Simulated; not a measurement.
# AlB3P4: one candidate of a structure search, part 2 of 2

The task: take a trial cell of AlB3P4 to zero force and stress.

DFT PBE, scalar-relativistic, plane waves, PAW.

## (4) Full relaxation

The end of the coarse run is made exact in the group found at a tolerance of 0.06 Å and reduced to its primitive cell.

File input.yaml:

```yaml
crystal:
  lattice:
    - [3.34796018, 0.0, 0.0]
    - [0.0, 3.34796018, 0.0]
    - [0.0, 0.0, 9.8296738327]
  atoms:
    - { symbol: Al, position: [0.0, 0.0, 0.0] }
    - { symbol: B, position: [0.5, 0.5, 0.727318815] }
    - { symbol: B, position: [0.0, 0.0, 0.5] }
    - { symbol: B, position: [0.5, 0.5, 0.272681185] }
    - { symbol: P, position: [0.5, 0.0, 0.6136001658] }
    - { symbol: P, position: [0.0, 0.5, 0.3863998342] }
    - { symbol: P, position: [0.5, 0.0, 0.1607556193] }
    - { symbol: P, position: [0.0, 0.5, 0.8392443807] }
basis:
  ecutwfc: 420
kpoints:
  mp_grid: { grid: [10, 10, 4] }
hamiltonian:
  xc: pbe
scf:
  occupations: { method: gaussian, width: 0.02 }
output:
  forces: true
  stress: true
  eigenvalues: true
  write_density: true
  write_potential: true
  elf: true
  volumetric_format: npy
relax:
  adjacent_minimum: "off"
  f_tol: 0.01
  max_steps: 80
  cell: { stress_tol: 0.05 }
```

Launch:

```sh
$ dft run input.yaml --threads 1 --pin off --max-ram 2560MiB --backend cpu --events-out ev --progress --plain --runs-dir out
```

Standard output:

```text
Warning: RAYON_NUM_THREADS=1 ignored (pool sized by the plan → 1); use --threads N
Engine: dft, x86_64-unknown-linux-gnu
Pseudopotentials: kind: paw
Pseudopotential: Al, paw, valence charge 3, recommended cutoff 420 eV (normal), Al.paw
Pseudopotential: B, paw, valence charge 3, recommended cutoff 420 eV (normal), B.paw
Pseudopotential: P, paw, valence charge 5, recommended cutoff 420 eV (normal), P.paw
Functional definition: PBE
  parameter kappa = 0.804
  parameter beta = 0.06672455060314922
  exchange = pbe_x(kappa = kappa, mu = beta*pi^2/3)
  correlation = pbe_c(beta = beta)
Crystal: 8 atoms, lattice volume = 110.179 Å³
Basis set: ecut = 420 eV, 2169 PW (Γ), exchange–correlation on 48×48×144 points (8 copies of the dense FFT grid, shifted against one another)
Bands: 24, of which v1, the nominal top of the filled ones, is band 16 counted from 1 (15 counted from 0)
Symmetry: 8 space group operations
Space group: P-4m2 (ITA 115), of the structure as read, at distance tolerance 4.8e-5 Å
k-points: 63 of 400 (time reversal used)
Non-local potential: Al, projectors of the file, l = 0: 2, l = 1: 2, l = 2: 1
Non-local potential: B, projectors of the file, l = 0: 2, l = 1: 2, l = 2: 1
Non-local potential: P, projectors of the file, l = 0: 2, l = 1: 2, l = 2: 2
PAW form: soft (Blöchl's): semilocal exchange-correlation on the pseudo side does not see the compensation charge
PAW one-centre angular grid: Al, 110 points (default); XC on 64 Gauss nodes
PAW one-centre angular grid: B, 110 points (default); XC on 64 Gauss nodes
PAW one-centre angular grid: P, 110 points (default); XC on 64 Gauss nodes
Initial density: superposition of atomic densities (neutral atoms: chi_scale 0, normalization atom), corrected by the library's trained network
Initial wavefunctions: pseudopotential atomic-orbital guess
Functional: x = pbe(κ = 0.804, μ = 0.2195149727645171), c = pbe(β = 0.06672455060314922)
SCF iter   1: F=—  HF=-4030.386686 eV  |F-HF|=—  |Δ(HF+E_count)|=         —  Δρ=2.63e-3  dr2=1.67e-2  ethr=1.77e-3  ⟨swp⟩=8.1  Hψ=9707  notcnv=0  defer=2
preconditioner: auto → Resta (q_TF=auto, 2.220 Å⁻¹)  ε∞=5.1  [insulator: Δε(μ)=0.510 eV  Ē_g=9.831 eV  σ=0.020 eV  W_gap=1.00  n_scr=18 (ndim 8)  ℏωp=20.0 eV  f_vac=0.000  D(μ)=0.00/eV (n_scr^D=0)  ε∞_Penn≈5.1]
SCF iter   2: F=—  HF=-4030.383957 eV  |F-HF|=—  |Δ(HF+E_count)|=   2.73e-3  Δρ=1.32e-3  dr2=3.39e-3  ethr=5.23e-5  ⟨swp⟩=2.8  Hψ=2763  notcnv=0  defer=173
SCF iter   3: F=—  HF=-4030.383559 eV  |F-HF|=—  |Δ(HF+E_count)|=   3.98e-4  Δρ=3.37e-4  dr2=1.52e-4  ethr=1.06e-5  ⟨swp⟩=2.6  Hψ=2383  notcnv=0  defer=173
SCF iter   4: F=—  HF=-4030.383605 eV  |F-HF|=—  |Δ(HF+E_count)|=   4.54e-5  Δρ=1.03e-4  dr2=3.14e-5  ethr=4.75e-7  ⟨swp⟩=2.6  Hψ=2184  notcnv=0  defer=173
SCF iter   5: F=—  HF=-4030.383653 eV  |F-HF|=—  |Δ(HF+E_count)|=   4.83e-5  Δρ=3.75e-5  dr2=2.09e-6  ethr=9.81e-8  ⟨swp⟩=2.5  Hψ=2013  notcnv=0  defer=173
SCF iter   6: F=-4030.383655 eV  HF=-4030.383655 eV  |F-HF|=3.18e-8  |Δ(HF+E_count)|=   1.54e-6  Δρ=6.46e-6  dr2=4.86e-8  ethr=3.13e-10  ⟨swp⟩=15.3  Hψ=13842  notcnv=0
SCF 1 converged in 6 iterations: F = -4030.383655 eV  dr2 = 4.86e-8
relax step   1: F+E_penalty+E_count = -4030.38365457 eV  Δ(F+E_penalty+E_count) = +0.000e0 eV  max|allowed force component| = 7.672e-3 eV/Å  Δτ_max = 0.0000 Å  P = -0.110 GPa  Ω = 110.179 Å³  (6 SCF iters, dr2 threshold 1.00e-7 eV, accepted)
Crystal: 8 atoms, lattice volume = 110.111 Å³
Initial density: handed on by an earlier stage of this run
Initial wavefunctions: those handed on with the density
iter 1 solved again at ethr=1.01e-7 eV; its pass at ethr=3.10e-3 eV (dr2=3.25e-5 eV) is discarded
SCF iter   1: F=—  HF=-4030.383689 eV  |F-HF|=—  |Δ(HF+E_count)|=         —  Δρ=1.83e-4  dr2=3.12e-5  ethr=1.01e-7  ⟨swp⟩=3.0  Hψ=9765  notcnv=0
preconditioner: auto → Resta (q_TF=auto, 2.220 Å⁻¹)  ε∞=5.1  [insulator: Δε(μ)=0.507 eV  Ē_g=9.830 eV  σ=0.020 eV  W_gap=1.00  n_scr=18 (ndim 8)  ℏωp=20.0 eV  f_vac=0.000  D(μ)=0.00/eV (n_scr^D=0)  ε∞_Penn≈5.1]
SCF iter   2: F=—  HF=-4030.383731 eV  |F-HF|=—  |Δ(HF+E_count)|=   4.24e-5  Δρ=9.84e-5  dr2=7.00e-6  ethr=9.75e-8  ⟨swp⟩=2.2  Hψ=2144  notcnv=0
SCF iter   3: F=—  HF=-4030.383732 eV  |F-HF|=—  |Δ(HF+E_count)|=   1.11e-6  Δρ=1.96e-5  dr2=3.28e-7  ethr=2.19e-8  ⟨swp⟩=2.2  Hψ=2484  notcnv=0
SCF iter   4: F=-4030.383732 eV  HF=-4030.383732 eV  |F-HF|=4.70e-9  |Δ(HF+E_count)|=   1.26e-7  Δρ=3.28e-6  dr2=1.28e-8  ethr=3.49e-10  ⟨swp⟩=10.3  Hψ=10243  notcnv=0
SCF 2 converged in 4 iterations: F = -4030.383732 eV  dr2 = 1.28e-8
relax step   2: F+E_penalty+E_count = -4030.38373221 eV  Δ(F+E_penalty+E_count) = -7.763e-5 eV  max|allowed force component| = 2.007e-2 eV/Å  Δτ_max = 0.0008 Å  P = -0.044 GPa  Ω = 110.111 Å³  energy of the carried Pulay correction = +3.830e-5 eV  (4 SCF iters, dr2 threshold 1.12e-7 eV, accepted)
Crystal: 8 atoms, lattice volume = 110.095 Å³
iter 1 solved again at ethr=2.59e-8 eV; its pass at ethr=3.10e-3 eV (dr2=8.28e-6 eV) is discarded
SCF iter   1: F=—  HF=-4030.383805 eV  |F-HF|=—  |Δ(HF+E_count)|=         —  Δρ=9.86e-5  dr2=7.24e-6  ethr=2.59e-8  ⟨swp⟩=3.0  Hψ=9567  notcnv=0
preconditioner: auto → Resta (q_TF=auto, 2.221 Å⁻¹)  ε∞=5.1  [insulator: Δε(μ)=0.516 eV  Ē_g=9.831 eV  σ=0.020 eV  W_gap=1.00  n_scr=18 (ndim 8)  ℏωp=20.0 eV  f_vac=0.000  D(μ)=0.00/eV (n_scr^D=0)  ε∞_Penn≈5.1]
SCF iter   2: F=—  HF=-4030.383849 eV  |F-HF|=—  |Δ(HF+E_count)|=   4.38e-5  Δρ=5.30e-5  dr2=1.83e-6  ethr=2.26e-8  ⟨swp⟩=1.0  Hψ=1526  notcnv=0
SCF iter   3: F=-4030.383849 eV  HF=-4030.383849 eV  |F-HF|=1.32e-8  |Δ(HF+E_count)|=   1.77e-7  Δρ=9.67e-6  dr2=9.14e-8  ethr=4.04e-10  ⟨swp⟩=9.4  Hψ=11418  notcnv=0
SCF 3 converged in 3 iterations: F = -4030.383849 eV  dr2 = 9.14e-8
relax step   3: F+E_penalty+E_count = -4030.38384889 eV  Δ(F+E_penalty+E_count) = -1.167e-4 eV  max|allowed force component| = 4.459e-3 eV/Å  Δτ_max = 0.0009 Å  P = -0.020 GPa  Ω = 110.095 Å³  energy of the carried Pulay correction = +4.742e-5 eV  (3 SCF iters, dr2 threshold 1.29e-7 eV, accepted)
Initial wavefunctions: pseudopotential atomic-orbital guess (no wavefunctions were taken with the density)
iter 1 solved again at ethr=3.08e-7 eV; its pass at ethr=3.10e-3 eV (dr2=9.84e-5 eV) is discarded
SCF iter   1: F=—  HF=-4030.383760 eV  |F-HF|=—  |Δ(HF+E_count)|=         —  Δρ=1.03e-5  dr2=9.93e-8  ethr=3.08e-7  ⟨swp⟩=3.7  Hψ=14167  notcnv=0
eigensolver tolerance schedule: the retry pair's looser diagonalisation over-reported the residual by 990.56 of it (diagonalisation noise at 0.11 of the residual, at the tolerance the schedule requests for it); recorded, not acted on — ethr = c·dr2/N_el stays at c = 1.0e-1
preconditioner: auto → Resta (q_TF=auto, 2.221 Å⁻¹)  ε∞=5.1  [insulator: Δε(μ)=0.515 eV  Ē_g=9.831 eV  σ=0.020 eV  W_gap=1.00  n_scr=18 (ndim 8)  ℏωp=20.0 eV  f_vac=0.000  D(μ)=0.00/eV (n_scr^D=0)  ε∞_Penn≈5.1]
SCF iter   2: F=—  HF=-4030.383803 eV  |F-HF|=—  |Δ(HF+E_count)|=   4.29e-5  Δρ=5.22e-6  dr2=2.04e-8  ethr=3.10e-10  ⟨swp⟩=2.9  Hψ=2722  notcnv=0
SCF iter   3: F=—  HF=-4030.383803 eV  |F-HF|=—  |Δ(HF+E_count)|=   9.84e-9  Δρ=1.87e-6  dr2=3.07e-9  ethr=6.38e-11  ⟨swp⟩=1.9  Hψ=2219  notcnv=0
SCF iter   4: F=-4030.383803 eV  HF=-4030.383803 eV  |F-HF|=6.46e-11  |Δ(HF+E_count)|=   1.86e-9  Δρ=2.32e-7  dr2=4.40e-11  ethr=1.00e-12  ⟨swp⟩=6.7  Hψ=9523  notcnv=0
SCF 4 converged in 4 iterations: F = -4030.383803 eV  dr2 = 4.40e-11
relax step   4: F+E_penalty+E_count = -4030.38380310 eV  Δ(F+E_penalty+E_count) = +4.578e-5 eV  max|allowed force component| = 4.375e-3 eV/Å  Δτ_max = 0.0000 Å  P = -0.020 GPa  Ω = 110.095 Å³  stress off target by 2.04e-2 GPa  SCF on the basis re-selected at this cell (its energy is not comparable with the rows above)  (4 SCF iters)
basis re-selected at this cell: Δ(F+E_penalty+E_count) = +4.578e-5 eV, ΔP = -0.000 GPa vs the last step (what re-selecting the basis moved, of the pressure what is left beyond the Pulay correction that the steps carried, after the strain that the cell walked since its last selection, with what the two solves' SCF thresholds leave and, on support functions, any second-order correction that the steps lacked; it is no measure of the basis error at this ecutwfc). This SCF's stress stands 2.04e-2 GPa from its target on what of the cell is left free (relax.cell.stress_tol is 5.00e-2 GPa) and its largest allowed force component is 4.37e-3 eV/Å (relax.f_tol is 1.00e-2 eV/Å): within both
SCF converged after 4 iterations
Free energy (F): -4030.383803 eV
Harris-Foulkes:  -4030.383803 eV  (|F-HF|=6.46e-11)
Internal energy: -4030.383803 eV  (E = F + TS)
E sigma→0 (E₀):  -4030.383803 eV
Fermi energy:    8.859125 eV
--- Per-component energies (eV) ---
  E_band       = 64.680734
  E_kinetic    = 453.422170
  E_local      = -368.416346  (includes V_loc(G=0)·N_el)
  E_nonlocal   = 179.960363
  E_hartree    = 115.509573
  E_xc         = -384.336232
  E_vxc        = -389.337787  (∫ρ·V_xc dr)
  E_paw        = -2980.787983  (= ΣΔE_a)
  E_vpaw       = -41.966787  (= ΣTr[D̂ρ^β])
  E_aug_tail   = 0.000001  (compensation charges beyond the density's cutoff)
  E_ewald      = -1045.735349
  E_smearing   = -0.000000  (= −TS)
  E_closure    = 0.000000  (closes the sum)
  Σ components = -4030.383803   (vs F -4030.383803, Δ=0.00e0)
--- Forces (eV/Å), atoms counted from 1 ---
  atom   1  Al     0.00000000    -0.00000000    -0.00000000
  atom   2  B      0.00000000    -0.00000000     0.00125691
  atom   3  B      0.00000000    -0.00000000    -0.00000000
  atom   4  B      0.00000000    -0.00000000    -0.00125691
  atom   5  P     -0.00000000     0.00000000     0.00070952
  atom   6  P     -0.00000000     0.00000000    -0.00070952
  atom   7  P      0.00000000    -0.00000000     0.00437464
  atom   8  P      0.00000000    -0.00000000    -0.00437464
  max |Σ_I F_I| component: 4.67e-16 eV/Å
--- Stress (GPa, compression-positive) ---
       -0.019879       0.000000      -0.000000
        0.000000      -0.019879       0.000000
       -0.000000       0.000000      -0.020412
  P = ⅓ Tr σ = -0.0201 GPa (-0.201 kbar)
--- Band table (eV; the first three rows and the last of 63) ---
  k-point 0: bands = ["-6.5889", "-5.4549", "-4.5450", "-2.2891", "0.1806", "4.0216", "4.0510", "4.0510", "4.3720", "5.0455", "5.0455", "6.3342", "6.3342", "7.8870", "8.6016", "8.6016", "9.2041", "9.2232", "9.9888", "10.0695", "11.4266", "11.5425", "11.5425", "12.1286"]
  k-point 1: bands = ["-6.5566", "-5.6255", "-4.2294", "-2.6554", "0.6728", "2.9301", "4.0650", "4.0650", "4.9864", "4.9864", "5.4320", "6.4472", "6.4472", "7.5268", "8.4430", "8.4430", "9.1425", "9.2675", "10.0150", "10.2393", "11.1625", "11.6692", "11.8522", "11.8522"]
  k-point 2: bands = ["-6.5182", "-5.7618", "-3.8181", "-3.1183", "1.6014", "1.8334", "4.0801", "4.0801", "4.9314", "4.9314", "6.3401", "6.5657", "6.5657", "6.8550", "8.2840", "8.2840", "9.1294", "9.2492", "10.1794", "10.3492", "10.8603", "11.4542", "12.2906", "12.2906"]
  k-point 62: bands = ["-2.4088", "-2.4088", "-1.9196", "-1.9196", "-0.3007", "-0.1676", "-0.1006", "2.3418", "3.2296", "3.3975", "3.3975", "3.7377", "3.7903", "4.0766", "4.0766", "4.2111", "10.1660", "10.1660", "10.3770", "10.8690", "10.9073", "11.2261", "11.3760", "11.3760"]
--- Relaxed structure (3 steps of the walk, 3 accepted, 1 SCFs on fresh bases) ---
  F+E_penalty+E_count = -4030.38380310 eV   max|allowed force component| = 4.375e-3 eV/Å   (the final SCF, on the basis selected at the relaxed cell)
  cell:  # Å, volume = 110.0947 Å³
    - [3.3453481641022105, -3.3624891101952616e-34, -2.9130602055076085e-19]
    - [-3.3624891101952616e-34, 3.3453481641022105, -4.707484754273366e-34]
    - [-8.552799357117166e-19, -1.3821263461656553e-33, 9.837481757014821]
  atoms:
    - { symbol: Al, position: [-1.3446579418412208e-33, -2.897817305224548e-70, 4.136208602665147e-21] }
    - { symbol: B, position: [0.5, 0.5, 0.7273284762575907] }
    - { symbol: B, position: [-1.4203733339855864e-33, 0.0, 0.5] }
    - { symbol: B, position: [0.5, 0.5, 0.2726715237424092] }
    - { symbol: P, position: [0.5, 0.0, 0.6136313195894498] }
    - { symbol: P, position: [2.5387500346088083e-21, 0.5, 0.3863686804105502] }
    - { symbol: P, position: [0.5, 0.0, 0.16077079855287196] }
    - { symbol: P, position: [1.2369708287354886e-21, 0.5, 0.8392292014471279] }
```

It took 65 s on 1 thread of Intel Xeon at 2.70GHz, shared host; peak memory 0.46 GiB.

Relaxation path:

```csv
step,E - E(step 1) (eV/cell),largest force component (eV/Å),pressure (GPa),volume (Å³)
1,0.0000,0.0077,-0.11,110.18
2,-0.0001,0.0201,-0.04,110.11
3,-0.0002,0.0045,-0.02,110.09
4,-0.0001,0.0044,-0.02,110.09
```

Step 1 is the start. Step 4 repeats the geometry before it on a plane-wave basis chosen anew for that cell, so its energy need not be comparable with the rows above.

|  | before | after | change |
| --- | --- | --- | --- |
| a (Å) | 3.348 | 3.345 | -0.1 % |
| b (Å) | 3.348 | 3.345 | -0.1 % |
| c (Å) | 9.830 | 9.837 | +0.1 % |
| volume (Å³/atom) | 13.77 | 13.76 | -0.1 % |
| shortest distance (Å) | 2.003 | 2.002 | 0.0 % |
| space group (0.01 Å) | P-4m2 | P-4m2 | same |

The run keeps the 8 symmetry operations of the start, so it could not have lowered the symmetry.

Density in a lattice plane of the grid's cell (edges 3.35 and 9.84 Å, at 0.000 of the third edge), which holds Al and B and P.

Values in e/Å³, 12 rows by 6 columns:
```
0.23 0.18 0.08 0.05 0.08 0.18
0.15 0.11 0.05 0.04 0.05 0.11
0.05 0.07 0.12 0.17 0.12 0.07
0.09 0.19 0.52 0.55 0.52 0.19
0.44 0.62 0.84 0.28 0.84 0.62
0.23 0.67 0.40 0.31 0.40 0.67
0.44 0.26 0.09 0.04 0.09 0.26
0.09 0.07 0.06 0.07 0.06 0.07
0.05 0.12 0.34 0.50 0.34 0.12
0.15 0.36 0.63 0.07 0.63 0.36
0.23 0.44 0.72 0.72 0.72 0.44
0.06 0.12 0.20 0.17 0.20 0.12
```
Columns run along the first of these edges and rows up along the second, over one cell in 6 and 12 even steps from the bottom left corner. Atoms in the plane (fractional): Al at (1.00, 0.00), B at (1.00, 0.50), P at (0.50, 0.61), P at (0.50, 0.16).

ELF in the same plane.

Ten even steps from ' ' (0.00) to '@' (0.95):
```
    ..........  
==--::      ::--
::::..      ..::
..              
      ::--::    
    --**##**--  
..==**::  ::**==
++%%@@--  --@@%%
--%%@@@@++@@@@%%
  ::%%##**##%%::
--====::..::====
++==..      ..==
....          ..
      ::::::    
  ..==******==..
..==##--  --##==
::##@@--  --@@##
==%%@@@@**@@@@%%
  ==@@@@%%@@@@==
::  ==**++**==  
```
Columns run along the first of these edges and rows up along the second, over one cell in 8 and 20 even steps from the bottom left corner. Atoms in the plane (fractional): Al at (1.00, 0.00), B at (1.00, 0.50), P at (0.50, 0.61), P at (0.50, 0.16).

Both are smooth fields of the valence electrons: close to the nuclei they are not physical.

Maxima of ELF outside the ion cores: 0.95 on the B–P line, 1.0 Å from B; 0.95 on the Al–P line, 1.1 Å from Al.

## (5) Outcome

This closing draws on all 2 parts. Changes of volume or cell count from the first structure of part 1.

| quantity | value |
| --- | --- |
| symmetry at the end (tolerance 0.02 Å) | space group P-4m2 (No. 115) |
| conventional cell | a = 3.345 Å, b = 3.345 Å, c = 9.837 Å, α = 90.00°, β = 90.00°, γ = 90.00° |
| volume | 13.76 Å³/atom |
| energy over the elements, black P | -0.31 eV/atom |
| gap on the mesh | 0.52 eV |

In words: The space group P-4m2 (No. 115) is kept, and the volume per atom shrinks by 7.4 % from the first guess. It lies below the elements, which doesn't yet make it stable: competing phases were not computed in this session. No finished test with a distortion of lower symmetry is shown, so the end may be a saddle point.
